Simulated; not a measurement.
# ScMo: a trial structure relaxed, part 3 of 4

Aim: relax ScMo from this start, FeB type (Pnma, No. 62), and see where it ends.

DFT PBE, scalar-relativistic, plane waves, PAW. The steps go on from the part before.

### Step 5. Full relaxation

input.yaml reads:

```yaml
crystal:
  lattice:
    - [9.2866421625, 0.0, 0.0]
    - [0.0, 3.304133656, 0.0]
    - [0.0, 0.0, 5.2309861647]
  atoms:
    - { symbol: Sc, position: [0.2059388451, 0.25, 0.1212985717] }
    - { symbol: Sc, position: [0.7940611549, 0.75, 0.8787014283] }
    - { symbol: Sc, position: [0.2940611549, 0.75, 0.6212985717] }
    - { symbol: Sc, position: [0.7059388451, 0.25, 0.3787014283] }
    - { symbol: Mo, position: [0.0339439271, 0.25, 0.6613445151] }
    - { symbol: Mo, position: [0.9660560729, 0.75, 0.3386554849] }
    - { symbol: Mo, position: [0.4660560729, 0.75, 0.1613445151] }
    - { symbol: Mo, position: [0.5339439271, 0.25, 0.8386554849] }
basis:
  ecutwfc: 420
kpoints:
  mp_grid: { grid: [4, 12, 8] }
hamiltonian:
  xc: pbe
scf:
  occupations: { method: gaussian, width: 0.1 }
output:
  forces: true
  stress: true
  eigenvalues: true
relax:
  adjacent_minimum: "off"
  f_tol: 0.01
  max_steps: 80
  cell: { stress_tol: 0.05 }
```

Command:

```sh
> dft run input.yaml --threads 1 --pin off --max-ram 2560MiB --backend cpu --events-out ev --progress --plain --runs-dir out
```

Output:

```text
Warning: RAYON_NUM_THREADS=1 ignored (pool sized by the plan → 1); use --threads N
Engine: dft, x86_64-unknown-linux-gnu
Pseudopotentials: kind: paw
Pseudopotential: Sc, paw, valence charge 11, recommended cutoff 420 eV (normal), Sc.paw
Pseudopotential: Mo, paw, valence charge 14, recommended cutoff 420 eV (normal), Mo.paw
Functional definition: PBE
  parameter kappa = 0.804
  parameter beta = 0.06672455060314922
  exchange = pbe_x(kappa = kappa, mu = beta*pi^2/3)
  correlation = pbe_c(beta = beta)
Crystal: 8 atoms, lattice volume = 160.509 Å³
Basis set: ecut = 420 eV, 3133 PW (Γ), exchange–correlation on 128×48×72 points (8 copies of the dense FFT grid, shifted against one another)
Bands: 60, of which v1, the nominal top of the filled ones, is band 50 counted from 1 (49 counted from 0)
Symmetry: 8 space group operations
Space group: Pnma (ITA 62), of the structure as read, at distance tolerance 5.4e-5 Å
k-points: 105 of 384
Non-local potential: Sc, projectors of the file, l = 0: 3, l = 1: 2, l = 2: 3, l = 3: 1
Non-local potential: Mo, projectors of the file, l = 0: 3, l = 1: 2, l = 2: 2, l = 3: 1
PAW form: soft (Blöchl's): semilocal exchange-correlation on the pseudo side does not see the compensation charge
PAW one-centre angular grid: Sc, 590 points (default); XC on 64 Gauss nodes
PAW one-centre angular grid: Mo, 590 points (default); XC on 64 Gauss nodes
Initial density: superposition of atomic densities (neutral atoms: chi_scale 0, normalization atom), corrected by the library's trained network
Initial wavefunctions: pseudopotential atomic-orbital guess
Functional: x = pbe(κ = 0.804, μ = 0.2195149727645171), c = pbe(β = 0.06672455060314922)
SCF iter   1: F=—  HF=-28365.430949 eV  |F-HF|=—  |Δ(HF+E_count)|=         —  Δρ=5.95e-3  dr2=5.12e-2  ethr=1.77e-3  ⟨swp⟩=6.5  Hψ=22342  notcnv=0
preconditioner: auto → Kerker (q_TF=auto, 2.521 Å⁻¹)  [metal: Δε(μ)=0.015 eV  Ē_g=3.050 eV  σ=0.100 eV  W_gap=0.08  n_scr=48 (ndim 8)  ℏωp=17.6 eV  f_vac=0.000  D(μ)=8.45/eV (n_scr^D=82)]
SCF iter   2: F=—  HF=-28365.435555 eV  |F-HF|=—  |Δ(HF+E_count)|=   4.61e-3  Δρ=3.23e-3  dr2=1.09e-2  ethr=5.12e-5  ⟨swp⟩=2.0  Hψ=8652  notcnv=0
SCF iter   3: F=—  HF=-28365.434969 eV  |F-HF|=—  |Δ(HF+E_count)|=   5.86e-4  Δρ=7.77e-4  dr2=1.01e-3  ethr=1.09e-5  ⟨swp⟩=2.3  Hψ=7008  notcnv=0
SCF iter   4: F=—  HF=-28365.434950 eV  |F-HF|=—  |Δ(HF+E_count)|=   1.95e-5  Δρ=1.71e-4  dr2=4.48e-5  ethr=1.01e-6  ⟨swp⟩=2.1  Hψ=7495  notcnv=0
SCF iter   5: F=—  HF=-28365.434961 eV  |F-HF|=—  |Δ(HF+E_count)|=   1.12e-5  Δρ=3.53e-5  dr2=2.20e-6  ethr=4.48e-8  ⟨swp⟩=2.4  Hψ=8361  notcnv=0
SCF iter   6: F=—  HF=-28365.434961 eV  |F-HF|=—  |Δ(HF+E_count)|=   3.43e-8  Δρ=8.74e-6  dr2=1.05e-7  ethr=2.20e-9  ⟨swp⟩=2.2  Hψ=8714  notcnv=0
SCF iter   7: F=-28365.434961 eV  HF=-28365.434961 eV  |F-HF|=1.78e-9  |Δ(HF+E_count)|=   2.27e-9  Δρ=2.53e-6  dr2=9.24e-9  ethr=1.00e-10  ⟨swp⟩=8.9  Hψ=21327  notcnv=0
SCF 1 converged in 7 iterations: F = -28365.434961 eV  dr2 = 9.24e-9
relax step   1: F+E_penalty+E_count = -28365.43496084 eV  Δ(F+E_penalty+E_count) = +0.000e0 eV  max|allowed force component| = 9.219e-2 eV/Å  Δτ_max = 0.0000 Å  P = -0.117 GPa  Ω = 160.509 Å³  (7 SCF iters, dr2 threshold 1.00e-7 eV, accepted)
Crystal: 8 atoms, lattice volume = 159.430 Å³
Basis set: ecut = 420 eV, 3129 PW (Γ), exchange–correlation on 128×48×72 points (8 copies of the dense FFT grid, shifted against one another)
Initial density: handed on by an earlier stage of this run
Initial wavefunctions: those handed on with the density
iter 1 solved again at ethr=3.07e-5 eV; its pass at ethr=3.10e-3 eV (dr2=3.07e-2 eV) is discarded
SCF iter   1: F=—  HF=-28365.443677 eV  |F-HF|=—  |Δ(HF+E_count)|=         —  Δρ=3.56e-3  dr2=3.06e-2  ethr=3.07e-5  ⟨swp⟩=1.1  Hψ=27372  notcnv=0
preconditioner: auto → Kerker (q_TF=auto, 2.524 Å⁻¹)  [metal: Δε(μ)=0.008 eV  Ē_g=3.033 eV  σ=0.100 eV  W_gap=0.05  n_scr=48 (ndim 8)  ℏωp=17.6 eV  f_vac=0.000  D(μ)=8.37/eV (n_scr^D=82)]
SCF iter   2: F=—  HF=-28365.439424 eV  |F-HF|=—  |Δ(HF+E_count)|=   4.25e-3  Δρ=1.87e-3  dr2=6.39e-3  ethr=3.06e-5  ⟨swp⟩=1.5  Hψ=6395  notcnv=0
SCF iter   3: F=—  HF=-28365.438220 eV  |F-HF|=—  |Δ(HF+E_count)|=   1.20e-3  Δρ=3.76e-4  dr2=1.78e-4  ethr=6.39e-6  ⟨swp⟩=2.0  Hψ=8377  notcnv=0
SCF iter   4: F=—  HF=-28365.438312 eV  |F-HF|=—  |Δ(HF+E_count)|=   9.23e-5  Δρ=8.42e-5  dr2=1.18e-5  ethr=1.78e-7  ⟨swp⟩=2.0  Hψ=8010  notcnv=0
SCF iter   5: F=—  HF=-28365.438313 eV  |F-HF|=—  |Δ(HF+E_count)|=   6.13e-7  Δρ=1.69e-5  dr2=6.41e-7  ethr=1.18e-8  ⟨swp⟩=2.4  Hψ=9665  notcnv=0
SCF iter   6: F=-28365.438313 eV  HF=-28365.438313 eV  |F-HF|=4.07e-9  |Δ(HF+E_count)|=   1.05e-7  Δρ=3.46e-6  dr2=2.04e-8  ethr=5.31e-10  ⟨swp⟩=6.7  Hψ=23133  notcnv=0
SCF 2 converged in 6 iterations: F = -28365.438313 eV  dr2 = 2.04e-8
relax step   2: F+E_penalty+E_count = -28365.43831279 eV  Δ(F+E_penalty+E_count) = -3.352e-3 eV  max|allowed force component| = 4.976e-2 eV/Å  Δτ_max = 0.0235 Å  P = +0.260 GPa  Ω = 159.430 Å³  energy of the carried Pulay correction = +2.193e-4 eV  (6 SCF iters, dr2 threshold 5.31e-7 eV, accepted)
Crystal: 8 atoms, lattice volume = 159.987 Å³
iter 1 solved again at ethr=2.15e-6 eV; its pass at ethr=3.10e-3 eV (dr2=2.15e-3 eV) is discarded
SCF iter   1: F=—  HF=-28365.439632 eV  |F-HF|=—  |Δ(HF+E_count)|=         —  Δρ=1.02e-3  dr2=2.31e-3  ethr=2.15e-6  ⟨swp⟩=2.1  Hψ=27041  notcnv=0
preconditioner: auto → Kerker (q_TF=auto, 2.523 Å⁻¹)  [metal: Δε(μ)=0.015 eV  Ē_g=3.030 eV  σ=0.100 eV  W_gap=0.09  n_scr=48 (ndim 8)  ℏωp=17.6 eV  f_vac=0.000  D(μ)=8.35/eV (n_scr^D=82)]
SCF iter   2: F=—  HF=-28365.439314 eV  |F-HF|=—  |Δ(HF+E_count)|=   3.18e-4  Δρ=5.38e-4  dr2=4.69e-4  ethr=2.15e-6  ⟨swp⟩=2.0  Hψ=7148  notcnv=0
SCF iter   3: F=—  HF=-28365.439218 eV  |F-HF|=—  |Δ(HF+E_count)|=   9.63e-5  Δρ=1.17e-4  dr2=2.45e-5  ethr=4.69e-7  ⟨swp⟩=2.0  Hψ=8069  notcnv=0
SCF iter   4: F=—  HF=-28365.439310 eV  |F-HF|=—  |Δ(HF+E_count)|=   9.19e-5  Δρ=2.69e-5  dr2=1.26e-6  ethr=2.45e-8  ⟨swp⟩=2.0  Hψ=8055  notcnv=0
iter 5 did not close the SCF: its close was put off for the readings that it lacked (scf_convergence_deferred on its scf_iter line)
SCF iter   5: F=-28365.439310 eV  HF=-28365.439310 eV  |F-HF|=5.96e-8  |Δ(HF+E_count)|=   3.27e-8  Δρ=7.27e-6  dr2=9.75e-8  ethr=1.26e-9  ⟨swp⟩=2.4  Hψ=9644  notcnv=0
SCF iter   6: F=-28365.439310 eV  HF=-28365.439310 eV  |F-HF|=2.26e-10  |Δ(HF+E_count)|=   2.60e-8  Δρ=1.36e-6  dr2=2.78e-9  ethr=9.75e-11  ⟨swp⟩=2.3  Hψ=20005  notcnv=0
the search or the solves at the SCF's close seem to have found levels that the self-consistency loop had missed (the run counts 1). By its estimate they hold under 1e-12 electrons; where the run keeps them, the occupations were computed again with them
SCF 3 converged in 6 iterations: F = -28365.439310 eV  dr2 = 2.78e-9
relax step   3: F+E_penalty+E_count = -28365.43930960 eV  Δ(F+E_penalty+E_count) = -9.968e-4 eV  max|allowed force component| = 4.694e-2 eV/Å  Δτ_max = 0.0077 Å  P = -0.191 GPa  Ω = 159.987 Å³  energy of the carried Pulay correction = +1.059e-4 eV  (6 SCF iters, dr2 threshold 4.18e-7 eV, accepted)
Crystal: 8 atoms, lattice volume = 159.787 Å³
iter 1 solved again at ethr=8.05e-8 eV; its pass at ethr=3.10e-3 eV (dr2=8.05e-5 eV) is discarded
SCF iter   1: F=—  HF=-28365.439556 eV  |F-HF|=—  |Δ(HF+E_count)|=         —  Δρ=1.91e-4  dr2=8.28e-5  ethr=8.05e-8  ⟨swp⟩=2.4  Hψ=26831  notcnv=0
preconditioner: auto → Kerker (q_TF=auto, 2.523 Å⁻¹)  [metal: Δε(μ)=0.017 eV  Ē_g=3.033 eV  σ=0.100 eV  W_gap=0.09  n_scr=48 (ndim 8)  ℏωp=17.6 eV  f_vac=0.000  D(μ)=8.37/eV (n_scr^D=82)]
SCF iter   2: F=—  HF=-28365.439646 eV  |F-HF|=—  |Δ(HF+E_count)|=   9.00e-5  Δρ=1.02e-4  dr2=2.22e-5  ethr=8.05e-8  ⟨swp⟩=1.8  Hψ=6465  notcnv=0
SCF iter   3: F=—  HF=-28365.439642 eV  |F-HF|=—  |Δ(HF+E_count)|=   3.98e-6  Δρ=2.41e-5  dr2=2.50e-6  ethr=2.22e-8  ⟨swp⟩=2.1  Hψ=7264  notcnv=0
iter 4 did not close the SCF: its close was put off for the readings that it lacked (scf_convergence_deferred on its scf_iter line)
SCF iter   4: F=-28365.439641 eV  HF=-28365.439641 eV  |F-HF|=8.65e-8  |Δ(HF+E_count)|=   6.44e-7  Δρ=7.15e-6  dr2=1.42e-7  ethr=2.50e-9  ⟨swp⟩=2.0  Hψ=7758  notcnv=0
iter 5 did not close the SCF: its close was put off for the readings that it lacked (scf_convergence_deferred on its scf_iter line)
SCF iter   5: F=-28365.439641 eV  HF=-28365.439641 eV  |F-HF|=8.59e-10  |Δ(HF+E_count)|=   3.16e-8  Δρ=1.91e-6  dr2=4.28e-9  ethr=1.42e-10  ⟨swp⟩=2.0  Hψ=8218  notcnv=0
SCF iter   6: F=-28365.439641 eV  HF=-28365.439641 eV  |F-HF|=5.09e-11  |Δ(HF+E_count)|=  1.53e-10  Δρ=4.19e-7  dr2=2.48e-10  ethr=4.28e-12  ⟨swp⟩=1.0  Hψ=17645  notcnv=0
SCF 4 converged in 6 iterations: F = -28365.439641 eV  dr2 = 2.48e-10
relax step   4: F+E_penalty+E_count = -28365.43964091 eV  Δ(F+E_penalty+E_count) = -3.313e-4 eV  max|allowed force component| = 3.851e-3 eV/Å  Δτ_max = 0.0020 Å  P = +0.012 GPa  Ω = 159.787 Å³  energy of the carried Pulay correction = +1.466e-4 eV  (6 SCF iters, dr2 threshold 1.55e-7 eV, accepted)
Initial wavefunctions: pseudopotential atomic-orbital guess (no wavefunctions were taken with the density)
iter 1 solved again at ethr=1.07e-6 eV; its pass at ethr=3.10e-3 eV (dr2=1.07e-3 eV) is discarded
SCF iter   1: F=—  HF=-28365.439391 eV  |F-HF|=—  |Δ(HF+E_count)|=         —  Δρ=2.20e-5  dr2=4.05e-8  ethr=1.07e-6  ⟨swp⟩=3.1  Hψ=38600  notcnv=0
eigensolver tolerance schedule: the retry pair's looser diagonalisation over-reported the residual by 26498.93 of it (diagonalisation noise at an unbounded share of the residual, at the tolerance the schedule requests for it); recorded, not acted on — ethr = c·dr2/N_el stays at c = 1.0e-1
preconditioner: auto → Kerker (q_TF=auto, 2.523 Å⁻¹)  [metal: Δε(μ)=0.016 eV  Ē_g=3.033 eV  σ=0.100 eV  W_gap=0.09  n_scr=48 (ndim 8)  ℏωp=17.6 eV  f_vac=0.000  D(μ)=8.37/eV (n_scr^D=82)]
SCF iter   2: F=—  HF=-28365.439491 eV  |F-HF|=—  |Δ(HF+E_count)|=   9.98e-5  Δρ=1.11e-5  dr2=1.02e-8  ethr=4.05e-11  ⟨swp⟩=2.7  Hψ=12093  notcnv=0
SCF iter   3: F=—  HF=-28365.439491 eV  |F-HF|=—  |Δ(HF+E_count)|=   5.09e-7  Δρ=7.71e-7  dr2=2.73e-10  ethr=1.02e-11  ⟨swp⟩=2.5  Hψ=11550  notcnv=0
iter 4 did not close the SCF: its close was put off for the readings that it lacked (scf_convergence_deferred on its scf_iter line)
SCF iter   4: F=-28365.439491 eV  HF=-28365.439491 eV  |F-HF|=2.91e-11  |Δ(HF+E_count)|=  9.75e-10  Δρ=2.13e-7  dr2=1.98e-11  ethr=1.00e-12  ⟨swp⟩=1.0  Hψ=6300  notcnv=0
iter 5 did not close the SCF: its close was put off for the readings that it lacked (scf_convergence_deferred on its scf_iter line)
SCF iter   5: F=-28365.439491 eV  HF=-28365.439491 eV  |F-HF|=7.28e-12  |Δ(HF+E_count)|=  2.91e-11  Δρ=5.06e-8  dr2=2.21e-12  ethr=1.00e-12  ⟨swp⟩=1.0  Hψ=6300  notcnv=0
iter 6 did not close the SCF: its close was put off for the readings that it lacked (scf_convergence_deferred on its scf_iter line)
SCF iter   6: F=-28365.439491 eV  HF=-28365.439491 eV  |F-HF|=0.00e0  |Δ(HF+E_count)|=    0.00e0  Δρ=1.12e-8  dr2=2.01e-13  ethr=1.00e-12  ⟨swp⟩=1.0  Hψ=6300  notcnv=0
iter 7 did not close the SCF: its close was put off for the readings that it lacked (scf_convergence_deferred on its scf_iter line)
SCF iter   7: F=-28365.439491 eV  HF=-28365.439491 eV  |F-HF|=0.00e0  |Δ(HF+E_count)|=    0.00e0  Δρ=2.01e-9  dr2=1.03e-14  ethr=1.00e-12  ⟨swp⟩=1.0  Hψ=6300  notcnv=0
SCF iter   8: F=-28365.439491 eV  HF=-28365.439491 eV  |F-HF|=7.28e-12  |Δ(HF+E_count)|=    0.00e0  Δρ=5.93e-10  dr2=8.61e-16  ethr=1.00e-12  ⟨swp⟩=1.2  Hψ=13317  notcnv=0
SCF 5 converged in 8 iterations: F = -28365.439491 eV  dr2 = 8.61e-16
relax step   5: F+E_penalty+E_count = -28365.43949105 eV  Δ(F+E_penalty+E_count) = +1.499e-4 eV  max|allowed force component| = 3.833e-3 eV/Å  Δτ_max = 0.0000 Å  P = +0.012 GPa  Ω = 159.787 Å³  stress off target by 3.06e-2 GPa  SCF on the basis re-selected at this cell (its energy is not comparable with the rows above)  (8 SCF iters)
basis re-selected at this cell: Δ(F+E_penalty+E_count) = +1.499e-4 eV, ΔP = +0.000 GPa vs the last step (what re-selecting the basis moved, of the pressure what is left beyond the Pulay correction that the steps carried, after the strain that the cell walked since its last selection, with what the two solves' SCF thresholds leave and, on support functions, any second-order correction that the steps lacked; it is no measure of the basis error at this ecutwfc). This SCF's stress stands 3.06e-2 GPa from its target on what of the cell is left free (relax.cell.stress_tol is 5.00e-2 GPa) and its largest allowed force component is 3.83e-3 eV/Å (relax.f_tol is 1.00e-2 eV/Å): within both
SCF converged after 8 iterations
Free energy (F): -28365.439491 eV
Harris-Foulkes:  -28365.439491 eV  (|F-HF|=7.28e-12)
Internal energy: -28365.397654 eV  (E = F + TS)
E sigma→0 (E₀):  -28365.418572 eV
Entropy (-TS):   -0.041837 eV (-5.230 meV/atom)
Fermi energy:    13.627799 eV
--- Per-component energies (eV) ---
  E_band       = -1069.079178
  E_kinetic    = 2811.233664
  E_local      = -7492.998202  (includes V_loc(G=0)·N_el)
  E_nonlocal   = 911.914500
  E_hartree    = 2587.584905
  E_xc         = -1149.590131
  E_vxc        = -1430.361723  (∫ρ·V_xc dr)
  E_paw        = -16629.825473  (= ΣΔE_a)
  E_vpaw       = -1044.037445  (= ΣTr[D̂ρ^β])
  E_aug_tail   = 0.000219  (compensation charges beyond the density's cutoff)
  E_ewald      = -9403.717134
  E_smearing   = -0.041837  (= −TS)
  E_closure    = -0.000000  (closes the sum)
  Σ components = -28365.439491   (vs F -28365.439491, Δ=0.00e0)
--- Forces (eV/Å), atoms counted from 1 ---
  atom   1  Sc     0.00219178     0.00000000     0.00192906
  atom   2  Sc    -0.00219178     0.00000000    -0.00192906
  atom   3  Sc    -0.00219178     0.00000000     0.00192906
  atom   4  Sc     0.00219178    -0.00000000    -0.00192906
  atom   5  Mo    -0.00272674    -0.00000000    -0.00383286
  atom   6  Mo     0.00272674     0.00000000     0.00383286
  atom   7  Mo     0.00272674    -0.00000000    -0.00383286
  atom   8  Mo    -0.00272674     0.00000000     0.00383286
  max |Σ_I F_I| component: 5.20e-18 eV/Å
--- Stress (GPa, compression-positive) ---
        0.030559       0.000000      -0.000000
        0.000000       0.018953      -0.000000
       -0.000000      -0.000000      -0.013589
  P = ⅓ Tr σ = 0.0120 GPa (0.120 kbar)
--- Band table (eV; the first three rows and the last of 105) ---
  k-point 0: bands = ["-46.8681", "-46.8678", "-46.5125", "-46.5125", "-35.4159", "-35.4148", "-35.3605", "-35.3599", "-21.4086", "-21.4057", "-21.2495", "-21.2482", "-20.8884", "-20.8766", "-20.5914", "-20.5867", "-20.3769", "-20.3763", "-20.2951", "-20.2918", "-14.2248", "-14.2218", "-14.0745", "-14.0615", "-14.0528", "-14.0407", "-13.9712", "-13.9676", "-13.8691", "-13.8683", "-13.8676", "-13.8659", "8.0231", "9.6716", "9.7931", "10.0985", "10.2643", "10.9651", "11.4969", "11.5349", "11.7249", "11.8071", "11.8599", "12.0376", "12.4541", "12.6738", "13.0413", "13.2780", "13.4816", "13.7251", "14.3484", "14.3838", "14.3936", "14.4653", "15.0061", "15.0181", "15.3098", "15.3836", "15.5696", "15.9440"]
  k-point 1: bands = ["-46.8679", "-46.8677", "-46.5127", "-46.5126", "-35.4138", "-35.4127", "-35.3627", "-35.3620", "-21.4063", "-21.4037", "-21.2491", "-21.2479", "-20.8887", "-20.8778", "-20.5908", "-20.5864", "-20.3774", "-20.3768", "-20.2971", "-20.2940", "-14.2176", "-14.2124", "-14.0678", "-14.0654", "-14.0562", "-14.0373", "-13.9674", "-13.9637", "-13.8789", "-13.8772", "-13.8730", "-13.8698", "8.1347", "9.7525", "9.8107", "10.0996", "10.3013", "10.8930", "11.4411", "11.6328", "11.6623", "11.7585", "11.8840", "12.0616", "12.4860", "12.6766", "13.0105", "13.2221", "13.3697", "13.6014", "14.3108", "14.3730", "14.4013", "14.5181", "14.9977", "15.0435", "15.3459", "15.4272", "15.5364", "15.8315"]
  k-point 2: bands = ["-46.8676", "-46.8674", "-46.5130", "-46.5130", "-35.4078", "-35.4069", "-35.3687", "-35.3680", "-21.4008", "-21.3988", "-21.2480", "-21.2471", "-20.8893", "-20.8811", "-20.5891", "-20.5858", "-20.3784", "-20.3780", "-20.3018", "-20.2994", "-14.1964", "-14.1867", "-14.0774", "-14.0672", "-14.0492", "-14.0266", "-13.9564", "-13.9528", "-13.9074", "-13.9040", "-13.8842", "-13.8809", "8.4590", "9.8405", "9.9905", "10.0971", "10.4155", "10.8265", "11.1015", "11.4367", "11.7554", "11.8451", "11.9432", "11.9958", "12.5182", "12.6924", "12.7375", "13.0894", "13.4081", "13.5897", "14.1413", "14.2846", "14.5329", "14.6239", "14.9272", "15.0640", "15.4162", "15.4459", "15.4865", "15.6551"]
  k-point 104: bands = ["-46.6799", "-46.6799", "-46.6799", "-46.6799", "-35.3702", "-35.3702", "-35.3702", "-35.3702", "-21.5404", "-21.5404", "-21.5404", "-21.5404", "-20.7209", "-20.7209", "-20.7209", "-20.7209", "-20.2600", "-20.2600", "-20.2600", "-20.2600", "-14.2018", "-14.2018", "-14.2018", "-14.2018", "-14.0449", "-14.0449", "-14.0449", "-14.0449", "-13.9278", "-13.9278", "-13.9278", "-13.9278", "10.7727", "10.7727", "10.7727", "10.7727", "11.2739", "11.2739", "11.2739", "11.2739", "12.3634", "12.3634", "12.3634", "12.3634", "13.0670", "13.0670", "13.0670", "13.0670", "13.6304", "13.6304", "13.6304", "13.6304", "14.7185", "14.7185", "14.7185", "14.7185", "15.1616", "15.1616", "15.1616", "15.1616"]
--- Relaxed structure (4 steps of the walk, 4 accepted, 1 SCFs on fresh bases) ---
  F+E_penalty+E_count = -28365.43949105 eV   max|allowed force component| = 3.833e-3 eV/Å   (the final SCF, on the basis selected at the relaxed cell)
  cell:  # Å, volume = 159.7868 Å³
    - [9.300952742393584, 8.227588754101354e-34, 1.4398280319677372e-33]
    - [2.9273285687617226e-34, 3.30122096690806, -1.1072964035929098e-18]
    - [8.110273210681022e-34, -1.7530320412124934e-18, 5.204017612048556]
  atoms:
    - { symbol: Sc, position: [0.2073036007237674, 0.25000000000000006, 0.1220157263349428] }
    - { symbol: Sc, position: [0.7926963992762326, 0.7500000000000001, 0.8779842736650576] }
    - { symbol: Sc, position: [0.29269639927623253, 0.7500000000000001, 0.622015726334943] }
    - { symbol: Sc, position: [0.7073036007237675, 0.25000000000000006, 0.37798427366505727] }
    - { symbol: Mo, position: [0.03271905880563023, 0.25000000000000006, 0.6639559421608937] }
    - { symbol: Mo, position: [0.9672809411943699, 0.7500000000000001, 0.33604405783910657] }
    - { symbol: Mo, position: [0.46728094119436986, 0.7500000000000001, 0.16395594216089357] }
    - { symbol: Mo, position: [0.5327190588056304, 0.25000000000000006, 0.8360440578391067] }
```

It took 3.3 min on 1 thread of INTEL XEON PLATINUM 8581C at 2.10GHz (Emerald Rapids), shared host; peak memory 0.96 GiB.

Step by step:

```
step  energy from step 1 (eV/cell)  largest force component (eV/Å)  pressure (GPa)  volume (Å³)
   1                        0.0000                          0.0922           -0.12       160.51
   2                       -0.0034                          0.0498            0.26       159.43
   3                       -0.0043                          0.0469           -0.19       159.99
   4                       -0.0047                          0.0039            0.01       159.79
   5                       -0.0045                          0.0038            0.01       159.79
```

Step 1 is the start. Step 5 repeats the geometry before it on a plane-wave basis chosen anew for that cell, so its energy need not be comparable with the rows above.

|  | before | after | change |
| --- | --- | --- | --- |
| a (Å) | 9.287 | 9.301 | +0.2 % |
| b (Å) | 3.304 | 3.301 | -0.1 % |
| c (Å) | 5.231 | 5.204 | -0.5 % |
| volume (Å³/atom) | 20.06 | 19.97 | -0.5 % |
| shortest distance (Å) | 2.445 | 2.451 | +0.3 % |
| space group (0.01 Å) | Pnma | Pnma | same |

The run keeps the 8 symmetry operations of the start, so it could not have lowered the symmetry.

(Continued in part 4 of 4.)
